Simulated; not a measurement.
# CH4 on 1T-PtSe2 monolayer: molecular dynamics

The plan is to see how the atoms of the slab or sheet move when hot. The start is relaxed first. Runs: 70 steps of 0.5 fs under a Langevin thermostat at 500 K; 130 steps of 0.5 fs at constant energy, with velocities drawn for 750 K. The slab cell is 2×2, 1 layer thick, and the adsorbate is set down on it by hand.

Program: an electronic-structure code. Level of theory: DFT PBE, plane waves, PAW, scalar-relativistic, no spin polarisation. These are calculated values, not measurements.

### Step 1. The system as given

The cell holds 17 atoms (CH4Pt4Se8): a = 7.500 Å, b = 7.500 Å, c = 14.900 Å, α = 90.00°, β = 90.00°, γ = 120.00°.

Its coordinates follow in the input file.

### Step 2. Relaxing the start

File input.yaml:

```yaml
accuracy: low
crystal:
  lattice:
    - [7.5, 0.0, 0.0]
    - [-3.75, 6.495191, 0.0]
    - [0.0, 0.0, 14.9]
  atoms:
    - { symbol: Pt, position: [0.0, 0.0, 0.1644295] }
    - { symbol: Se, position: [0.3333333, 0.1666667, 0.261745] }
    - { symbol: Se, position: [0.1666667, 0.3333333, 0.0671141] }
    - { symbol: Pt, position: [0.0, 0.5, 0.1644295] }
    - { symbol: Se, position: [0.3333333, 0.6666667, 0.261745] }
    - { symbol: Se, position: [0.1666667, 0.8333333, 0.0671141] }
    - { symbol: Pt, position: [0.5, 0.0, 0.1644295] }
    - { symbol: Se, position: [0.8333333, 0.1666667, 0.261745] }
    - { symbol: Se, position: [0.6666667, 0.3333333, 0.0671141] }
    - { symbol: Pt, position: [0.5, 0.5, 0.1644295] }
    - { symbol: Se, position: [0.8333333, 0.6666667, 0.261745] }
    - { symbol: Se, position: [0.6666667, 0.8333333, 0.0671141] }
    - { symbol: C, position: [0.161057, 0.3444035, 0.3899329] }
    - { symbol: H, position: [0.1031608, 0.4433087, 0.3657718] }
    - { symbol: H, position: [0.0627205, 0.1873634, 0.3657718] }
    - { symbol: H, position: [0.317852, 0.4015782, 0.3657718] }
    - { symbol: H, position: [0.161057, 0.3444035, 0.4630872] }
basis:
  ecutwfc: 420.0
kpoints:
  mp_grid: { grid: [2, 2, 1] }
hamiltonian:
  xc: pbe
scf:
  occupations: { method: fermi_dirac, width: 0.05 }
  lower_state_search: "off"
relax:
  f_tol: 0.08
  max_steps: 25
  adjacent_minimum: "off"
```

Started as:

```bash
> dft run input.yaml --threads 2 --pin off --max-ram 5120MiB --backend cpu --events-out ev --progress --plain --runs-dir out
```

Standard output:

```text
Warning: RAYON_NUM_THREADS=2 ignored (pool sized by the plan → 2); use --threads N
Engine: dft, x86_64-unknown-linux-gnu
Pseudopotentials: kind: paw
Pseudopotential: Pt, paw, valence charge 18, recommended cutoff 420 eV (normal), Pt.paw
Pseudopotential: Se, paw, valence charge 16, recommended cutoff 420 eV (normal), Se.paw
Pseudopotential: C, paw, valence charge 4, recommended cutoff 420 eV (normal), C.paw
Pseudopotential: H, paw, valence charge 1, recommended cutoff 420 eV (normal), H.paw
Functional definition: PBE
  parameter kappa = 0.804
  parameter beta = 0.06672455060314922
  exchange = pbe_x(kappa = kappa, mu = beta*pi^2/3)
  correlation = pbe_c(beta = beta)
Crystal: 17 atoms, lattice volume = 725.838 Å³
Basis set: ecut = 420 eV, 14185 PW (Γ), exchange–correlation on 108×108×200 points (8 copies of the dense FFT grid, shifted against one another)
Bands: 125, of which v1, the nominal top of the filled ones, is band 104 counted from 1 (103 counted from 0)
Symmetry: 1 space group operations
Space group: P1 (ITA 1), of the structure as read, at distance tolerance 9.0e-5 Å
k-points: 4
Non-local potential: Pt, projectors of the file, l = 0: 3, l = 1: 2, l = 2: 2, l = 3: 1
Non-local potential: Se, projectors of the file, l = 0: 2, l = 1: 2, l = 2: 3, l = 3: 1
Non-local potential: C, projectors of the file, l = 0: 2, l = 1: 2, l = 2: 1
Non-local potential: H, projectors of the file, l = 0: 2, l = 1: 1
PAW form: soft (Blöchl's): semilocal exchange-correlation on the pseudo side does not see the compensation charge
PAW one-centre angular grid: Pt, 590 points (default); XC on 64 Gauss nodes
PAW one-centre angular grid: Se, 590 points (default); XC on 64 Gauss nodes
PAW one-centre angular grid: C, 110 points (default); XC on 64 Gauss nodes
PAW one-centre angular grid: H, 110 points (default); XC on 64 Gauss nodes
Initial density: superposition of atomic densities (neutral atoms: chi_scale 0, normalization atom), corrected by the library's trained network
Initial wavefunctions: pseudopotential atomic-orbital guess
Functional: x = pbe(κ = 0.804, μ = 0.2195149727645171), c = pbe(β = 0.06672455060314922)
SCF iter   1: F=—  HF=-94163.077240 eV  |F-HF|=—  |Δ(HF+E_count)|=         —  Δρ=3.26e-3  dr2=1.16e-1  ethr=1.77e-3  ⟨swp⟩=6.0  Hψ=1860  notcnv=0  defer=18
preconditioner: auto → Resta (q_TF=auto, 2.215 Å⁻¹)  ε∞=3.3  [insulator: Δε(μ)=1.106 eV  Ē_g=8.934 eV  σ=0.050 eV  W_gap=1.00  n_scr=136 (ndim 8)  ℏωp=13.5 eV  f_vac=0.574  D(μ)=0.00/eV (n_scr^D=0)  ε∞_Penn≈3.3  vacuum switching on, ρ_ref=5.8e-3 e/Å³]
SCF iter   2: F=—  HF=-94163.071219 eV  |F-HF|=—  |Δ(HF+E_count)|=   6.02e-3  Δρ=1.97e-3  dr2=4.52e-2  ethr=5.56e-5  ⟨swp⟩=2.0  Hψ=785  notcnv=0  defer=34
SCF iter   3: F=—  HF=-94163.065675 eV  |F-HF|=—  |Δ(HF+E_count)|=   5.54e-3  Δρ=8.64e-4  dr2=4.49e-3  ethr=2.17e-5  ⟨swp⟩=2.0  Hψ=615  notcnv=0  defer=34
SCF iter   4: F=—  HF=-94163.067477 eV  |F-HF|=—  |Δ(HF+E_count)|=   1.80e-3  Δρ=3.13e-4  dr2=3.28e-3  ethr=2.16e-6  ⟨swp⟩=2.0  Hψ=700  notcnv=0  defer=34
SCF iter   5: F=—  HF=-94163.067393 eV  |F-HF|=—  |Δ(HF+E_count)|=   8.42e-5  Δρ=1.49e-4  dr2=5.64e-4  ethr=1.58e-6  ⟨swp⟩=1.2  Hψ=511  notcnv=0  defer=34
SCF iter   6: F=-94163.067424 eV  HF=-94163.067461 eV  |F-HF|=3.73e-5  |Δ(HF+E_count)|=   6.85e-5  Δρ=7.53e-5  dr2=8.29e-5  ethr=4.81e-8  ⟨swp⟩=3.0  Hψ=1569  notcnv=0
SCF 1 converged in 6 iterations: F = -94163.067424 eV  dr2 = 8.29e-5
relax step   1: F+E_penalty+E_count = -94163.06742391 eV  Δ(F+E_penalty+E_count) = +0.000e0 eV  max|allowed force component| = 2.230e0 eV/Å  Δτ_max = 0.0000 Å  (6 SCF iters, dr2 threshold 1.00e-4 eV, accepted)
Initial density: handed on by an earlier stage of this run
Initial wavefunctions: those handed on with the density
iter 1 solved again at ethr=1.10e-4 eV; its pass at ethr=3.10e-3 eV (dr2=2.29e-1 eV) is discarded
SCF iter   1: F=—  HF=-94164.387373 eV  |F-HF|=—  |Δ(HF+E_count)|=         —  Δρ=6.88e-3  dr2=2.25e-1  ethr=1.10e-4  ⟨swp⟩=1.0  Hψ=1667  notcnv=0  defer=46
preconditioner: auto → Resta (q_TF=auto, 2.215 Å⁻¹)  ε∞=3.1  [insulator: Δε(μ)=1.315 eV  Ē_g=9.328 eV  σ=0.050 eV  W_gap=1.00  n_scr=136 (ndim 8)  ℏωp=13.5 eV  f_vac=0.588  D(μ)=0.00/eV (n_scr^D=0)  ε∞_Penn≈3.1  vacuum switching on, ρ_ref=6.3e-3 e/Å³]
SCF iter   2: F=—  HF=-94164.353408 eV  |F-HF|=—  |Δ(HF+E_count)|=   3.40e-2  Δρ=3.70e-3  dr2=6.21e-2  ethr=1.08e-4  ⟨swp⟩=2.0  Hψ=636  notcnv=0  defer=46
SCF iter   3: F=—  HF=-94164.348658 eV  |F-HF|=—  |Δ(HF+E_count)|=   4.75e-3  Δρ=1.80e-3  dr2=2.43e-2  ethr=2.98e-5  ⟨swp⟩=2.0  Hψ=852  notcnv=0  defer=46
SCF iter   4: F=—  HF=-94164.346818 eV  |F-HF|=—  |Δ(HF+E_count)|=   1.84e-3  Δρ=3.75e-4  dr2=1.71e-3  ethr=1.17e-5  ⟨swp⟩=2.2  Hψ=880  notcnv=0  defer=46
SCF iter   5: F=—  HF=-94164.347184 eV  |F-HF|=—  |Δ(HF+E_count)|=   3.66e-4  Δρ=2.98e-4  dr2=2.38e-3  ethr=8.24e-7  ⟨swp⟩=2.0  Hψ=715  notcnv=0  defer=52
SCF iter   6: F=—  HF=-94164.346981 eV  |F-HF|=—  |Δ(HF+E_count)|=   2.03e-4  Δρ=9.22e-5  dr2=2.26e-4  ethr=8.24e-7  ⟨swp⟩=2.0  Hψ=542  notcnv=0  defer=52
SCF iter   7: F=-94164.346944 eV  HF=-94164.346977 eV  |F-HF|=3.34e-5  |Δ(HF+E_count)|=   3.92e-6  Δρ=5.85e-5  dr2=5.14e-5  ethr=4.81e-8  ⟨swp⟩=3.0  Hψ=1580  notcnv=0
SCF 2 converged in 7 iterations: F = -94164.346944 eV  dr2 = 5.14e-5
relax step   2: F+E_penalty+E_count = -94164.34694403 eV  Δ(F+E_penalty+E_count) = -1.280e0 eV  max|allowed force component| = 8.040e-1 eV/Å  Δτ_max = 0.1949 Å  (7 SCF iters, dr2 threshold 1.00e-4 eV, accepted)
SCF iter   1: F=—  HF=-94164.801940 eV  |F-HF|=—  |Δ(HF+E_count)|=         —  Δρ=1.59e-2  dr2=7.56e-1  ethr=1.71e-3  ⟨swp⟩=4.5  Hψ=1242  notcnv=0  defer=37
preconditioner: auto → Resta (q_TF=auto, 2.215 Å⁻¹)  ε∞=3.1  [insulator: Δε(μ)=1.320 eV  Ē_g=9.354 eV  σ=0.050 eV  W_gap=1.00  n_scr=136 (ndim 8)  ℏωp=13.5 eV  f_vac=0.582  D(μ)=0.00/eV (n_scr^D=0)  ε∞_Penn≈3.1  vacuum switching on, ρ_ref=6.3e-3 e/Å³]
SCF iter   2: F=—  HF=-94164.676216 eV  |F-HF|=—  |Δ(HF+E_count)|=   1.26e-1  Δρ=7.89e-3  dr2=1.67e-1  ethr=3.64e-4  ⟨swp⟩=2.0  Hψ=750  notcnv=0  defer=52
SCF iter   3: F=—  HF=-94164.665835 eV  |F-HF|=—  |Δ(HF+E_count)|=   1.04e-2  Δρ=1.79e-3  dr2=5.58e-2  ethr=8.05e-5  ⟨swp⟩=2.0  Hψ=653  notcnv=0  defer=52
SCF iter   4: F=—  HF=-94164.658914 eV  |F-HF|=—  |Δ(HF+E_count)|=   6.92e-3  Δρ=5.55e-4  dr2=5.39e-3  ethr=2.68e-5  ⟨swp⟩=2.0  Hψ=593  notcnv=0  defer=52
SCF iter   5: F=—  HF=-94164.658384 eV  |F-HF|=—  |Δ(HF+E_count)|=   5.29e-4  Δρ=3.63e-4  dr2=2.63e-3  ethr=2.59e-6  ⟨swp⟩=2.0  Hψ=593  notcnv=0  defer=52
SCF iter   6: F=—  HF=-94164.658116 eV  |F-HF|=—  |Δ(HF+E_count)|=   2.69e-4  Δρ=8.92e-5  dr2=7.85e-5  ethr=1.26e-6  ⟨swp⟩=1.8  Hψ=506  notcnv=0  defer=52
[...]
relax step   3: F+E_penalty+E_count = -94164.65817089 eV  Δ(F+E_penalty+E_count) = -3.112e-1 eV  max|allowed force component| = 3.870e-1 eV/Å  Δτ_max = 0.1988 Å  (7 SCF iters, dr2 threshold 4.04e-5 eV, accepted)
preconditioner: auto → Resta (q_TF=auto, 2.215 Å⁻¹)  ε∞=3.1  [insulator: Δε(μ)=1.356 eV  Ē_g=9.353 eV  σ=0.050 eV  W_gap=1.00  n_scr=136 (ndim 8)  ℏωp=13.5 eV  f_vac=0.580  D(μ)=0.00/eV (n_scr^D=0)  ε∞_Penn≈3.1  vacuum switching on, ρ_ref=6.3e-3 e/Å³]
relax step   4: F+E_penalty+E_count = -94164.81042074 eV  Δ(F+E_penalty+E_count) = -1.522e-1 eV  max|allowed force component| = 2.437e-1 eV/Å  Δτ_max = 0.2000 Å  (8 SCF iters, dr2 threshold 1.95e-5 eV, accepted)
preconditioner: auto → Resta (q_TF=auto, 2.215 Å⁻¹)  ε∞=3.1  [insulator: Δε(μ)=1.376 eV  Ē_g=9.348 eV  σ=0.050 eV  W_gap=1.00  n_scr=136 (ndim 8)  ℏωp=13.5 eV  f_vac=0.578  D(μ)=0.00/eV (n_scr^D=0)  ε∞_Penn≈3.1  vacuum switching on, ρ_ref=6.3e-3 e/Å³]
relax step   5: F+E_penalty+E_count = -94164.89651100 eV  Δ(F+E_penalty+E_count) = -8.609e-2 eV  max|allowed force component| = 1.976e-1 eV/Å  Δτ_max = 0.2000 Å  (8 SCF iters, dr2 threshold 1.38e-5 eV, accepted)
preconditioner: auto → Resta (q_TF=auto, 2.215 Å⁻¹)  ε∞=3.1  [insulator: Δε(μ)=1.386 eV  Ē_g=9.339 eV  σ=0.050 eV  W_gap=1.00  n_scr=136 (ndim 8)  ℏωp=13.5 eV  f_vac=0.577  D(μ)=0.00/eV (n_scr^D=0)  ε∞_Penn≈3.1  vacuum switching on, ρ_ref=6.3e-3 e/Å³]
relax step   6: F+E_penalty+E_count = -94164.94073787 eV  Δ(F+E_penalty+E_count) = -4.423e-2 eV  max|allowed force component| = 7.152e-2 eV/Å  Δτ_max = 0.1933 Å  (8 SCF iters, dr2 threshold 1.55e-5 eV, accepted)
preconditioner: auto → Resta (q_TF=auto, 2.215 Å⁻¹)  ε∞=3.1  [insulator: Δε(μ)=1.381 eV  Ē_g=9.346 eV  σ=0.050 eV  W_gap=1.00  n_scr=136 (ndim 8)  ℏωp=13.5 eV  f_vac=0.576  D(μ)=0.00/eV (n_scr^D=0)  ε∞_Penn≈3.1  vacuum switching on, ρ_ref=6.3e-3 e/Å³]
relax step   7: F+E_penalty+E_count = -94164.94074185 eV  Δ(F+E_penalty+E_count) = -3.987e-6 eV  max|allowed force component| = 7.113e-2 eV/Å  Δτ_max = 0.0000 Å  (5 SCF iters, accepted)
preconditioner: auto → Resta (q_TF=auto, 2.215 Å⁻¹)  ε∞=3.1  [insulator: Δε(μ)=1.387 eV  Ē_g=9.329 eV  σ=0.050 eV  W_gap=1.00  n_scr=136 (ndim 8)  ℏωp=13.5 eV  f_vac=0.578  D(μ)=0.00/eV (n_scr^D=0)  ε∞_Penn≈3.1  vacuum switching on, ρ_ref=6.3e-3 e/Å³]
relax step   8: F+E_penalty+E_count = -94164.95864274 eV  Δ(F+E_penalty+E_count) = -1.790e-2 eV  max|allowed force component| = 5.330e-2 eV/Å  Δτ_max = 0.1742 Å  (10 SCF iters, accepted)
preconditioner: auto → Resta (q_TF=auto, 2.215 Å⁻¹)  ε∞=3.1  [insulator: Δε(μ)=1.378 eV  Ē_g=9.325 eV  σ=0.050 eV  W_gap=1.00  n_scr=136 (ndim 8)  ℏωp=13.5 eV  f_vac=0.579  D(μ)=0.00/eV (n_scr^D=0)  ε∞_Penn≈3.1  vacuum switching on, ρ_ref=6.3e-3 e/Å³]
relax step   9: F+E_penalty+E_count = -94164.96550253 eV  Δ(F+E_penalty+E_count) = -6.860e-3 eV  max|allowed force component| = 5.077e-2 eV/Å  Δτ_max = 0.1436 Å  (10 SCF iters, accepted)
preconditioner: auto → Resta (q_TF=auto, 2.215 Å⁻¹)  ε∞=3.1  [insulator: Δε(μ)=1.362 eV  Ē_g=9.318 eV  σ=0.050 eV  W_gap=1.00  n_scr=136 (ndim 8)  ℏωp=13.5 eV  f_vac=0.579  D(μ)=0.00/eV (n_scr^D=0)  ε∞_Penn≈3.1  vacuum switching on, ρ_ref=6.3e-3 e/Å³]
relax step  10: F+E_penalty+E_count = -94164.96510542 eV  Δ(F+E_penalty+E_count) = +3.971e-4 eV  max|allowed force component| = 1.106e-1 eV/Å  Δτ_max = 0.1374 Å  (10 SCF iters, rejected (line search))
preconditioner: auto → Resta (q_TF=auto, 2.215 Å⁻¹)  ε∞=3.1  [insulator: Δε(μ)=1.377 eV  Ē_g=9.339 eV  σ=0.050 eV  W_gap=1.00  n_scr=136 (ndim 8)  ℏωp=13.5 eV  f_vac=0.578  D(μ)=0.00/eV (n_scr^D=0)  ε∞_Penn≈3.1  vacuum switching on, ρ_ref=6.3e-3 e/Å³]
relax step  11: F+E_penalty+E_count = -94164.96712331 eV  Δ(F+E_penalty+E_count) = -1.621e-3 eV  max|allowed force component| = 5.199e-2 eV/Å  Δτ_max = 0.0671 Å  (9 SCF iters, accepted)
Free energy (F): -94164.967123 eV
[...]
Harris-Foulkes:  -94164.967123 eV  (|F-HF|=6.34e-9)
Internal energy: -94164.967121 eV  (E = F + TS)
E sigma→0 (E₀):  -94164.967122 eV
Entropy (-TS):   -0.000003 eV (-0.000 meV/atom)
Fermi energy:    1.206185 eV
--- Per-component energies (eV) ---
  E_band       = -6173.633887
  E_kinetic    = 3635.692596
  E_local      = -121659.194926  (includes V_loc(G=0)·N_el)
  E_nonlocal   = -3929.927241
  E_hartree    = 58649.830980
  E_xc         = -1961.664347
  E_vxc        = -2098.184531  (∫ρ·V_xc dr)
  E_paw        = -53212.507932  (= ΣΔE_a)
  E_vpaw       = 578.316384  (= ΣTr[D̂ρ^β])
  E_aug_tail   = -0.009532  (compensation charges beyond the density's cutoff)
  E_ewald      = 24312.813281
  E_smearing   = -0.000003  (= −TS)
  E_closure    = 0.000000  (closes the sum)
  Σ components = -94164.967123   (vs F -94164.967123, Δ=0.00e0)
--- Forces (eV/Å), atoms counted from 1 ---
  atom   1  Pt    -0.03107770    -0.04162259    -0.00473971
  atom   2  Se     0.00656318    -0.00200569    -0.03426683
  atom   3  Se     0.00586523    -0.00475566     0.01213749
  atom   4  Pt    -0.01429869     0.01518637    -0.00722043
  atom   5  Se    -0.00665253     0.00224868     0.00253887
  atom   6  Se     0.01358054     0.01585723     0.00314324
  atom   7  Pt     0.03095998    -0.02517831     0.01468656
  atom   8  Se    -0.00639486     0.00494984    -0.00372321
  atom   9  Se    -0.00630878    -0.02054921     0.00951577
  atom  10  Pt     0.01396397     0.05198493    -0.00509569
  atom  11  Se     0.00629689    -0.00501026     0.02872044
  atom  12  Se    -0.01292774     0.00925476    -0.02844420
  atom  13  C      0.00041871    -0.00012770    -0.01230515
  atom  14  H      0.00765158    -0.00538180     0.00721434
  atom  15  H      0.00039562     0.00909987     0.00597333
  atom  16  H     -0.00809450    -0.00391037     0.00607410
  atom  17  H      0.00006295    -0.00004513     0.00566051
  max |Σ_I F_I| component: 1.31e-4 eV/Å
--- Relaxed structure (11 steps of the walk, 10 accepted, 0 SCFs on fresh bases) ---
  F+E_penalty+E_count = -94164.96712331 eV   max|allowed force component| = 5.199e-2 eV/Å
  atoms:
    - { symbol: Pt, position: [-0.00020840968572838174, 0.0023328371927443855, 0.13160773402417755] }
    - { symbol: Se, position: [0.3328855032637159, 0.16840910092632216, 0.21963285757779963] }
    - { symbol: Se, position: [0.16600891248088087, 0.3353063539130064, 0.04356076416306712] }
    - { symbol: Pt, position: [-0.0006013240839864431, 0.5018241310289029, 0.13149965454495152] }
    - { symbol: Se, position: [0.33295084442195344, 0.6690880438310656, 0.21921016709376928] }
    - { symbol: Se, position: [0.1653910825658515, 0.8349523312053967, 0.043473978731295417] }
    - { symbol: Pt, position: [0.499215332877197, 0.0022063359337511335, 0.13113113816434863] }
    - { symbol: Se, position: [0.8322340691331045, 0.16836016071814014, 0.2192828277829983] }
    - { symbol: Se, position: [0.6663683367267473, 0.3359291742031066, 0.04340416617127152] }
    - { symbol: Pt, position: [0.49900825185843145, 0.5014655243119595, 0.13158942239582477] }
    - { symbol: Se, position: [0.8326729644931326, 0.6686432680033725, 0.21919461045196284] }
    - { symbol: Se, position: [0.6663078522720339, 0.8349818751708183, 0.04382393269265733] }
    - { symbol: C, position: [0.1627207419783985, 0.33950755798709187, 0.46926242057119694] }
    - { symbol: H, position: [0.10840031174950227, 0.4393684377480565, 0.44169774409776336] }
    - { symbol: H, position: [0.0617987695592073, 0.18118396844448265, 0.4463524758830004] }
    - { symbol: H, position: [0.3201430139795944, 0.39299767919084927, 0.4460714365951335] }
    - { symbol: H, position: [0.1605510464099636, 0.3445005201909329, 0.542694569058781] }
```

It took 2 min on 2 threads of Intel Xeon Platinum 8488C (Sapphire Rapids), shared host; peak memory 1.4 GiB.

The steps of the relaxation:

```tsv
step	energy from step 1 (eV/cell)	largest force component (eV/Å)
1	0.0000	2.2304
2	-1.2795	0.8040
3	-1.5907	0.3870
4	-1.7430	0.2437
5	-1.8291	0.1976
6	-1.8733	0.0715
7	-1.8733	0.0711
8	-1.8912	0.0533
9	-1.8981	0.0508
10x	-1.8977	0.1106
11	-1.8997	0.0520
```

Step 1 is the start. Step 7 solves the same geometry again. 1 step was tried and not accepted (marked x).

The largest move, 1.20 Å, is shared by several atoms, H15 among them.

(Part 1 of 3 ends here.)
